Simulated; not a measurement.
# Ga2SbN: under pressure, part 4 of 4

The task, for Ga2SbN: follow cell and modes under pressure.

DFT PBEsol, scalar-relativistic, plane waves, PAW. The steps go on from the part before. The cell was made up by rule, so the compound may not exist in this form.

## 5. Relaxing at 15 GPa

What is minimised here is the enthalpy; the energy can go up as the cell is squeezed.

File input.yaml:

```yaml
crystal:
  lattice:
    - [1.5487501373, 0.8941713087, 8.2011718557]
    - [-1.5487501373, 0.8941713087, 8.2011718557]
    - [0.0, -1.7883426174, 8.2011718557]
  atoms:
    - { symbol: Ga, position: [0.0447811869, 0.0447811869, 0.0447811869] }
    - { symbol: Ga, position: [0.4855976303, 0.4855976303, 0.4855976303] }
    - { symbol: Sb, position: [0.5946014713, 0.5946014713, 0.5946014713] }
    - { symbol: "N", position: [0.1250197116, 0.1250197116, 0.1250197116] }
basis:
  ecutwfc: 420
kpoints:
  mp_grid: { grid: [18, 18, 18] }
hamiltonian:
  xc: pbesol
scf:
  occupations: { method: fermi_dirac, width: 0.15 }
output:
  forces: true
  stress: true
  eigenvalues: true
relax:
  adjacent_minimum: "off"
  f_tol: 0.001
  max_steps: 60
  cell: { stress_tol: 0.02, p_target: 15.0 }
```

Started as:

```bash
> dft run input.yaml --threads 2 --pin off --max-ram 6144MiB --backend cpu --events-out ev --progress --plain --runs-dir out
```

The log of the run:

```text
Warning: RAYON_NUM_THREADS=2 ignored (pool sized by the plan → 2); use --threads N
basis.fft_grid_basis auto: the FFT boxes are laid along the combinations [[1, 0, -1], [0, 1, -1], [0, 0, 1]] of the cell's own vectors, 3.098, 3.098 and 8.394 Å long. The dense box has 24×24×60 points. Along the cell's own vectors, as sized, it would have 60×60×60, 6.25 times as many. Of the 6 symmetry operations that the crystal satisfies within crystal.symmetry.tolerance (time reversal apart; of a slab, those that keep its plane) the dense box along the cell's own vectors carries 6, and the one as laid loses 4 of those. basis.fft_grid_basis: typed keeps the cell's own vectors: state it where this run's energies or levels are differenced outside the engine with another run's, or held beside a run that keeps those vectors.
band count auto-derived: 29 (N_el = 46.0; filled up to band 23; 28 by the electrons, moments and atoms)
Engine: dft, x86_64-unknown-linux-gnu
Pseudopotentials: kind: paw
Pseudopotential: Ga, paw, valence charge 13, recommended cutoff 420 eV (normal), Ga.paw
Pseudopotential: Sb, paw, valence charge 15, recommended cutoff 420 eV (normal), Sb.paw
Pseudopotential: N, paw, valence charge 5, recommended cutoff 420 eV (normal), N.paw
Functional definition: PBEsol
  exchange = pbesol_x
  correlation = pbesol_c
Crystal: 4 atoms, lattice volume = 68.144 Å³
Basis set: ecut = 420 eV, 1311 PW (Γ), FFT grids on a1−a3, a2−a3, a3, exchange–correlation on 48×48×120 points (8 copies of the dense FFT grid, shifted against one another)
Bands: 29, of which v1, the nominal top of the filled ones, is band 23 counted from 1 (22 counted from 0)
Symmetry: 6 space group operations
Space group: R3m (ITA 160), of the structure as read, at distance tolerance 4.1e-5 Å
k-points: 580 of 5832 (time reversal used)
Non-local potential: Ga, projectors of the file, l = 0: 2, l = 1: 2, l = 2: 3, l = 3: 1
Non-local potential: Sb, projectors of the file, l = 0: 2, l = 1: 2, l = 2: 2, l = 3: 2
Non-local potential: N, projectors of the file, l = 0: 2, l = 1: 2, l = 2: 1
PAW form: soft (Blöchl's): semilocal exchange-correlation on the pseudo side does not see the compensation charge
PAW frozen core: Ga, regenerated for the run's functional, and the local potential with it (the file was generated under x = pbe(κ = 0.804, μ = 0.2195149727645171), c = pbe(β = 0.06672455060314922))
PAW frozen core: Sb, regenerated for the run's functional, and the local potential with it (the file was generated under x = pbe(κ = 0.804, μ = 0.2195149727645171), c = pbe(β = 0.06672455060314922))
PAW frozen core: N, regenerated for the run's functional, and the local potential with it (the file was generated under x = pbe(κ = 0.804, μ = 0.2195149727645171), c = pbe(β = 0.06672455060314922))
PAW one-centre angular grid: Ga, 590 points (default); XC on 64 Gauss nodes
PAW one-centre angular grid: Sb, 590 points (default); XC on 64 Gauss nodes
PAW one-centre angular grid: N, 110 points (default); XC on 64 Gauss nodes
Initial density: superposition of atomic densities (neutral atoms: chi_scale 0, normalization atom), corrected by the library's trained network
Initial wavefunctions: pseudopotential atomic-orbital guess
Functional: x = pbesol(κ = 0.804, μ = 0.12345679012345678), c = pbesol(β = 0.046)
SCF iter   1: F=—  HF=-14273.257464 eV  |F-HF|=—  |Δ(HF+E_count)|=         —  Δρ=7.35e-3  dr2=6.78e-2  ethr=1.77e-3  ⟨swp⟩=5.9  Hψ=77210  notcnv=0
preconditioner: auto → Kerker (q_TF=auto, 2.555 Å⁻¹)  [metal: Δε(μ)=0.010 eV  Ē_g=19.102 eV  σ=0.150 eV  W_gap=0.02  n_scr=18 (ndim 8)  ℏωp=30.5 eV  f_vac=0.000  D(μ)=0.94/eV (n_scr^D=4)]
SCF iter   2: F=—  HF=-14273.246991 eV  |F-HF|=—  |Δ(HF+E_count)|=   1.05e-2  Δρ=3.25e-3  dr2=3.65e-2  ethr=1.47e-4  ⟨swp⟩=1.0  Hψ=21483  notcnv=0
SCF iter   3: F=—  HF=-14273.241941 eV  |F-HF|=—  |Δ(HF+E_count)|=   5.05e-3  Δρ=1.60e-3  dr2=1.18e-2  ethr=7.92e-5  ⟨swp⟩=1.0  Hψ=16640  notcnv=0
SCF iter   4: F=—  HF=-14273.239796 eV  |F-HF|=—  |Δ(HF+E_count)|=   2.14e-3  Δρ=9.42e-4  dr2=1.56e-3  ethr=2.56e-5  ⟨swp⟩=2.9  Hψ=27140  notcnv=0
SCF iter   5: F=—  HF=-14273.239422 eV  |F-HF|=—  |Δ(HF+E_count)|=   3.74e-4  Δρ=4.24e-4  dr2=4.83e-4  ethr=3.39e-6  ⟨swp⟩=2.0  Hψ=26568  notcnv=0
SCF iter   6: F=—  HF=-14273.239278 eV  |F-HF|=—  |Δ(HF+E_count)|=   1.44e-4  Δρ=1.70e-4  dr2=9.10e-5  ethr=1.05e-6  ⟨swp⟩=2.0  Hψ=25409  notcnv=0
SCF iter   7: F=—  HF=-14273.239251 eV  |F-HF|=—  |Δ(HF+E_count)|=   2.72e-5  Δρ=6.83e-5  dr2=5.69e-6  ethr=1.98e-7  ⟨swp⟩=2.5  Hψ=23682  notcnv=0  defer=39
SCF iter   8: F=—  HF=-14273.239250 eV  |F-HF|=—  |Δ(HF+E_count)|=   7.62e-7  Δρ=1.53e-5  dr2=2.79e-7  ethr=1.24e-8  ⟨swp⟩=2.0  Hψ=18713  notcnv=0  defer=42
SCF iter   9: F=-14273.239250 eV  HF=-14273.239250 eV  |F-HF|=1.78e-8  |Δ(HF+E_count)|=   8.39e-9  Δρ=4.64e-6  dr2=2.55e-8  ethr=2.17e-10  ⟨swp⟩=6.8  Hψ=71679  notcnv=0
SCF 1 converged in 9 iterations: F = -14273.239250 eV  dr2 = 2.55e-8
relax step   1: F+E_penalty+E_count = -14273.23925046 eV  Δ(F+E_penalty+E_count) = +0.000e0 eV  max|allowed force component| = 6.679e-4 eV/Å  Δτ_max = 0.0000 Å  P = +4.998 GPa  Ω = 68.144 Å³  (9 SCF iters, dr2 threshold 1.00e-7 eV, accepted)
Crystal: 4 atoms, lattice volume = 61.026 Å³
Basis set: ecut = 420 eV, 1143 PW (Γ), FFT grids on a1−a3, a2−a3, a3, exchange–correlation on 48×48×120 points (8 copies of the dense FFT grid, shifted against one another)
Initial density: handed on by an earlier stage of this run
Initial wavefunctions: those handed on with the density
iter 1 solved again at ethr=1.31e-4 eV; its pass at ethr=3.10e-3 eV (dr2=6.01e-2 eV) is discarded
SCF iter   1: F=—  HF=-14272.774425 eV  |F-HF|=—  |Δ(HF+E_count)|=         —  Δρ=1.12e-2  dr2=6.06e-2  ethr=1.31e-4  ⟨swp⟩=1.1  Hψ=91929  notcnv=0
preconditioner: auto → Kerker (q_TF=auto, 2.603 Å⁻¹)  [metal: Δε(μ)=0.004 eV  Ē_g=19.571 eV  σ=0.150 eV  W_gap=0.01  n_scr=18 (ndim 8)  ℏωp=32.2 eV  f_vac=0.000  D(μ)=1.13/eV (n_scr^D=4)]
SCF iter   2: F=—  HF=-14272.763479 eV  |F-HF|=—  |Δ(HF+E_count)|=   1.09e-2  Δρ=5.92e-3  dr2=2.39e-2  ethr=1.31e-4  ⟨swp⟩=2.0  Hψ=18636  notcnv=0
SCF iter   3: F=—  HF=-14272.759591 eV  |F-HF|=—  |Δ(HF+E_count)|=   3.89e-3  Δρ=1.70e-3  dr2=5.60e-3  ethr=5.19e-5  ⟨swp⟩=1.4  Hψ=19746  notcnv=0
SCF iter   4: F=—  HF=-14272.758810 eV  |F-HF|=—  |Δ(HF+E_count)|=   7.81e-4  Δρ=8.42e-4  dr2=9.72e-4  ethr=1.22e-5  ⟨swp⟩=2.0  Hψ=26600  notcnv=0
SCF iter   5: F=—  HF=-14272.758551 eV  |F-HF|=—  |Δ(HF+E_count)|=   2.59e-4  Δρ=4.39e-4  dr2=3.43e-4  ethr=2.11e-6  ⟨swp⟩=2.0  Hψ=23546  notcnv=0
SCF iter   6: F=—  HF=-14272.758480 eV  |F-HF|=—  |Δ(HF+E_count)|=   7.16e-5  Δρ=1.55e-4  dr2=5.10e-5  ethr=7.45e-7  ⟨swp⟩=2.0  Hψ=25996  notcnv=0
SCF iter   7: F=—  HF=-14272.758469 eV  |F-HF|=—  |Δ(HF+E_count)|=   1.00e-5  Δρ=4.63e-5  dr2=5.44e-6  ethr=1.11e-7  ⟨swp⟩=2.0  Hψ=18438  notcnv=0
SCF iter   8: F=—  HF=-14272.758469 eV  |F-HF|=—  |Δ(HF+E_count)|=   9.37e-7  Δρ=2.27e-5  dr2=7.03e-7  ethr=1.18e-8  ⟨swp⟩=3.0  Hψ=28639  notcnv=0
SCF iter   9: F=-14272.758468 eV  HF=-14272.758468 eV  |F-HF|=6.47e-8  |Δ(HF+E_count)|=   1.53e-7  Δρ=7.03e-6  dr2=7.96e-8  ethr=8.70e-10  ⟨swp⟩=5.6  Hψ=69554  notcnv=0
SCF 2 converged in 9 iterations: F = -14272.758468 eV  dr2 = 7.96e-8
relax step   2: F+E_penalty+E_count = -14272.75846832 eV  Δ(F+E_penalty+E_count) = +4.808e-1 eV  max|allowed force component| = 5.155e-1 eV/Å  Δτ_max = 0.1163 Å  P = +16.785 GPa  Ω = 61.026 Å³  energy of the carried Pulay correction = +9.118e-3 eV  (9 SCF iters, dr2 threshold 4.00e-7 eV, accepted)
Crystal: 4 atoms, lattice volume = 62.609 Å³
Basis set: ecut = 420 eV, 1215 PW (Γ), FFT grids on a1−a3, a2−a3, a3, exchange–correlation on 48×48×120 points (8 copies of the dense FFT grid, shifted against one another)
iter 1 solved again at ethr=1.39e-5 eV; its pass at ethr=3.10e-3 eV (dr2=6.41e-3 eV) is discarded
SCF iter   1: F=—  HF=-14272.927345 eV  |F-HF|=—  |Δ(HF+E_count)|=         —  Δρ=3.70e-3  dr2=6.42e-3  ethr=1.39e-5  ⟨swp⟩=1.6  Hψ=86734  notcnv=0
preconditioner: auto → Kerker (q_TF=auto, 2.592 Å⁻¹)  [metal: Δε(μ)=0.005 eV  Ē_g=19.505 eV  σ=0.150 eV  W_gap=0.01  n_scr=18 (ndim 8)  ℏωp=31.8 eV  f_vac=0.000  D(μ)=1.07/eV (n_scr^D=4)]
SCF iter   2: F=—  HF=-14272.926435 eV  |F-HF|=—  |Δ(HF+E_count)|=   9.10e-4  Δρ=2.05e-3  dr2=2.81e-3  ethr=1.39e-5  ⟨swp⟩=1.0  Hψ=16820  notcnv=0
SCF iter   3: F=—  HF=-14272.925986 eV  |F-HF|=—  |Δ(HF+E_count)|=   4.49e-4  Δρ=5.25e-4  dr2=3.25e-4  ethr=6.10e-6  ⟨swp⟩=2.0  Hψ=24133  notcnv=0
SCF iter   4: F=—  HF=-14272.925849 eV  |F-HF|=—  |Δ(HF+E_count)|=   1.36e-4  Δρ=3.02e-4  dr2=9.82e-5  ethr=7.07e-7  ⟨swp⟩=2.0  Hψ=26576  notcnv=0
SCF iter   5: F=—  HF=-14272.925831 eV  |F-HF|=—  |Δ(HF+E_count)|=   1.83e-5  Δρ=8.35e-5  dr2=1.87e-5  ethr=2.14e-7  ⟨swp⟩=2.4  Hψ=26483  notcnv=0
SCF iter   6: F=—  HF=-14272.925829 eV  |F-HF|=—  |Δ(HF+E_count)|=   2.31e-6  Δρ=3.83e-5  dr2=3.09e-6  ethr=4.07e-8  ⟨swp⟩=1.7  Hψ=17299  notcnv=0
SCF iter   7: F=—  HF=-14272.925828 eV  |F-HF|=—  |Δ(HF+E_count)|=   5.38e-7  Δρ=1.67e-5  dr2=6.69e-7  ethr=6.72e-9  ⟨swp⟩=2.4  Hψ=25939  notcnv=0
SCF iter   8: F=-14272.925828 eV  HF=-14272.925828 eV  |F-HF|=2.16e-7  |Δ(HF+E_count)|=   9.12e-8  Δρ=1.13e-5  dr2=1.20e-7  ethr=8.70e-10  ⟨swp⟩=5.9  Hψ=71303  notcnv=0
SCF 3 converged in 8 iterations: F = -14272.925828 eV  dr2 = 1.20e-7
relax step   3: F+E_penalty+E_count = -14272.92582792 eV  Δ(F+E_penalty+E_count) = -1.674e-1 eV  max|allowed force component| = 1.866e-1 eV/Å  Δτ_max = 0.0410 Å  P = +13.912 GPa  Ω = 62.609 Å³  energy of the carried Pulay correction = +7.004e-3 eV  (8 SCF iters, dr2 threshold 4.00e-7 eV, accepted)
[... 12 lines left out ...]
relax step   4: F+E_penalty+E_count = -14272.89295914 eV  Δ(F+E_penalty+E_count) = +3.287e-2 eV  max|allowed force component| = 3.845e-2 eV/Å  Δτ_max = 0.0099 Å  P = +15.028 GPa  Ω = 62.224 Å³  energy of the carried Pulay correction = +7.512e-3 eV  (7 SCF iters, dr2 threshold 4.00e-7 eV, accepted)
[... 10 lines left out ...]
relax step   5: F+E_penalty+E_count = -14272.89368977 eV  Δ(F+E_penalty+E_count) = -7.306e-4 eV  max|allowed force component| = 1.913e-2 eV/Å  Δτ_max = 0.0024 Å  P = +14.991 GPa  Ω = 62.231 Å³  energy of the carried Pulay correction = +7.502e-3 eV  (6 SCF iters, dr2 threshold 9.24e-8 eV, accepted)
[... 9 lines left out ...]
relax step   6: F+E_penalty+E_count = -14272.89365850 eV  Δ(F+E_penalty+E_count) = +3.126e-5 eV  max|allowed force component| = 5.265e-3 eV/Å  Δτ_max = 0.0012 Å  P = +15.009 GPa  Ω = 62.231 Å³  energy of the carried Pulay correction = +7.503e-3 eV  (6 SCF iters, dr2 threshold 2.29e-8 eV, accepted)
Crystal: 4 atoms, lattice volume = 62.233 Å³
iter 1 solved again at ethr=7.95e-10 eV; its pass at ethr=3.10e-3 eV (dr2=3.66e-7 eV) is discarded
SCF iter   1: F=—  HF=-14272.893815 eV  |F-HF|=—  |Δ(HF+E_count)|=         —  Δρ=1.99e-5  dr2=3.69e-7  ethr=7.95e-10  ⟨swp⟩=2.0  Hψ=78424  notcnv=0
preconditioner: auto → Kerker (q_TF=auto, 2.594 Å⁻¹)  [metal: Δε(μ)=0.017 eV  Ē_g=19.530 eV  σ=0.150 eV  W_gap=0.03  n_scr=18 (ndim 8)  ℏωp=31.9 eV  f_vac=0.000  D(μ)=1.07/eV (n_scr^D=4)]
SCF iter   2: F=—  HF=-14272.893812 eV  |F-HF|=—  |Δ(HF+E_count)|=   2.89e-6  Δρ=1.13e-5  dr2=1.55e-7  ethr=7.95e-10  ⟨swp⟩=1.0  Hψ=16820  notcnv=0
SCF iter   3: F=—  HF=-14272.893812 eV  |F-HF|=—  |Δ(HF+E_count)|=   2.43e-8  Δρ=3.45e-6  dr2=2.05e-8  ethr=3.38e-10  ⟨swp⟩=2.2  Hψ=27273  notcnv=0
SCF iter   4: F=—  HF=-14272.893812 eV  |F-HF|=—  |Δ(HF+E_count)|=   3.28e-9  Δρ=1.44e-6  dr2=3.21e-9  ethr=4.47e-11  ⟨swp⟩=2.1  Hψ=24964  notcnv=0
SCF iter   5: F=-14272.893812 eV  HF=-14272.893812 eV  |F-HF|=1.43e-9  |Δ(HF+E_count)|=  6.13e-10  Δρ=7.64e-7  dr2=1.40e-9  ethr=3.77e-12  ⟨swp⟩=4.4  Hψ=56763  notcnv=0
SCF 7 converged in 5 iterations: F = -14272.893812 eV  dr2 = 1.40e-9
relax step   7: F+E_penalty+E_count = -14272.89381170 eV  Δ(F+E_penalty+E_count) = -1.532e-4 eV  max|allowed force component| = 1.104e-4 eV/Å  Δτ_max = 0.0003 Å  P = +15.000 GPa  Ω = 62.233 Å³  energy of the carried Pulay correction = +7.501e-3 eV  (5 SCF iters, dr2 threshold 1.73e-9 eV, accepted)
Basis set: ecut = 420 eV, 1209 PW (Γ), FFT grids on a1−a3, a2−a3, a3, exchange–correlation on 48×48×108 points (8 copies of the dense FFT grid, shifted against one another)
Initial wavefunctions: pseudopotential atomic-orbital guess (no wavefunctions were taken with the density)
iter 1 solved again at ethr=1.41e-7 eV; its pass at ethr=3.10e-3 eV (dr2=6.50e-5 eV) is discarded
SCF iter   1: F=—  HF=-14272.888322 eV  |F-HF|=—  |Δ(HF+E_count)|=         —  Δρ=2.61e-4  dr2=7.53e-6  ethr=1.41e-7  ⟨swp⟩=2.8  Hψ=113996  notcnv=0
SCF iter   2: F=—  HF=-14272.888342 eV  |F-HF|=—  |Δ(HF+E_count)|=   2.01e-5  Δρ=1.62e-4  dr2=4.54e-6  ethr=1.64e-8  ⟨swp⟩=2.0  Hψ=27105  notcnv=0
Step cancelled. What follows is not a result of the run: it is the report of the last solve that finished, which converged after 5 SCF iterations.
Free energy (F): -14272.893812 eV
Harris-Foulkes:  -14272.893812 eV  (|F-HF|=1.43e-9)
Internal energy: -14272.812628 eV  (E = F + TS)
E sigma→0 (E₀):  -14272.853220 eV
Entropy (-TS):   -0.081184 eV (-20.296 meV/atom)
Fermi energy:    12.061137 eV
--- Per-component energies (eV) ---
  E_band       = -124.450027
  E_kinetic    = 577.069541
  E_local      = -5118.814639  (includes V_loc(G=0)·N_el)
  E_nonlocal   = 1264.254394
  E_hartree    = 2391.251175
  E_xc         = -337.713582
  E_vxc        = -293.602751  (∫ρ·V_xc dr)
  E_paw        = -8521.475022  (= ΣΔE_a)
  E_vpaw       = -1335.858743  (= ΣTr[D̂ρ^β])
  E_aug_tail   = -0.000242  (compensation charges beyond the density's cutoff)
  E_ewald      = -4529.470166
  E_core_change = 2.085911  (= ΣΔE_core)
  E_smearing   = -0.081184  (= −TS)
  E_closure    = 0.000000  (closes the sum)
  Σ components = -14272.893812   (vs F -14272.893812, Δ=0.00e0)
--- Forces (eV/Å), atoms counted from 1 ---
  atom   1  Ga    -0.00000000     0.00000000     0.00004138
  atom   2  Ga    -0.00000000     0.00000000     0.00000025
  atom   3  Sb    -0.00000000    -0.00000000     0.00006773
  atom   4  N      0.00000000     0.00000000    -0.00011073
  max |Σ_I F_I| component: 1.37e-6 eV/Å
--- Stress (GPa, compression-positive) ---
       14.783690      -0.000000       0.000000
       -0.000000      14.783690      -0.000000
        0.000000      -0.000000      14.792644
  P = ⅓ Tr σ = 14.7867 GPa (147.867 kbar)
--- Band table (eV; the first three rows and the last of 580) ---
  k-point 0: bands = ["-17.1175", "-17.1175", "-17.0473", "-16.9110", "-16.9110", "-5.2039", "-2.6986", "-2.6091", "-2.6091", "-2.5478", "-2.5478", "-2.3740", "-2.3740", "-2.2636", "-2.2580", "-2.2580", "-1.0076", "2.5869", "7.7885", "8.0726", "10.6692", "10.6692", "15.7581", "16.8313", "19.3535", "19.3535", "20.8442", "22.2973", "22.2973"]
  k-point 1: bands = ["-17.1185", "-17.1113", "-17.0433", "-16.9141", "-16.9117", "-5.1752", "-2.6922", "-2.6060", "-2.6024", "-2.5495", "-2.5422", "-2.3810", "-2.3742", "-2.2711", "-2.2579", "-2.2362", "-0.9392", "2.6528", "7.7630", "8.1793", "10.4587", "10.6114", "15.8644", "16.8717", "18.6180", "19.0783", "20.8754", "21.7367", "22.2059"]
  k-point 2: bands = ["-17.1221", "-17.0935", "-17.0312", "-16.9230", "-16.9138", "-5.0936", "-2.6750", "-2.5952", "-2.5841", "-2.5546", "-2.5259", "-2.3988", "-2.3743", "-2.2861", "-2.2571", "-2.1760", "-0.7351", "2.8501", "7.7518", "8.3886", "9.9574", "10.4490", "15.9865", "16.8357", "17.2497", "18.4305", "20.3878", "21.1942", "21.5085"]
  k-point 579: bands = ["-17.1175", "-17.1175", "-17.0473", "-16.9110", "-16.9110", "-5.1953", "-2.6684", "-2.6089", "-2.6089", "-2.5478", "-2.5478", "-2.3740", "-2.3740", "-2.2941", "-2.2583", "-2.2583", "-1.1560", "3.8049", "4.7600", "10.6697", "10.6697", "11.6459", "13.1049", "18.0663", "19.3009", "19.3009", "20.1021", "22.6883", "22.6883"]
End of that report.
Error: SIGTERM received: cancelled by the caller after 2 completed SCF iterations
```

Run time: 6.3 min. Hardware: 2 threads of AMD EPYC 7R43 (Zen 3), shared host.

It was stopped at the time limit.

## 6. Pressure by pressure

– marks what wasn't computed in this session; modes, where two pressures or more have them, stand by rank, without the LO field. With fixed occupations a gap that closes under pressure can go unseen.

|  | 0 GPa | 5 GPa |
| --- | --- | --- |
| volume (Å³/atom) | 18.37 | 17.04 |
| gap on the mesh (eV) | 0.00 | 0.00 |

## 7. Summary of results

The summary covers parts 1 to 4.

```
       quantity                  value
volume at 5 GPa  0.928 of that at rest
```

What this shows: 2 runs did not end normally (timeout), so the aim is met only in part. At 5 GPa the volume is 7.2 % smaller. Other phases may be more stable at such pressures. Spin-orbit coupling is left out for Sb.
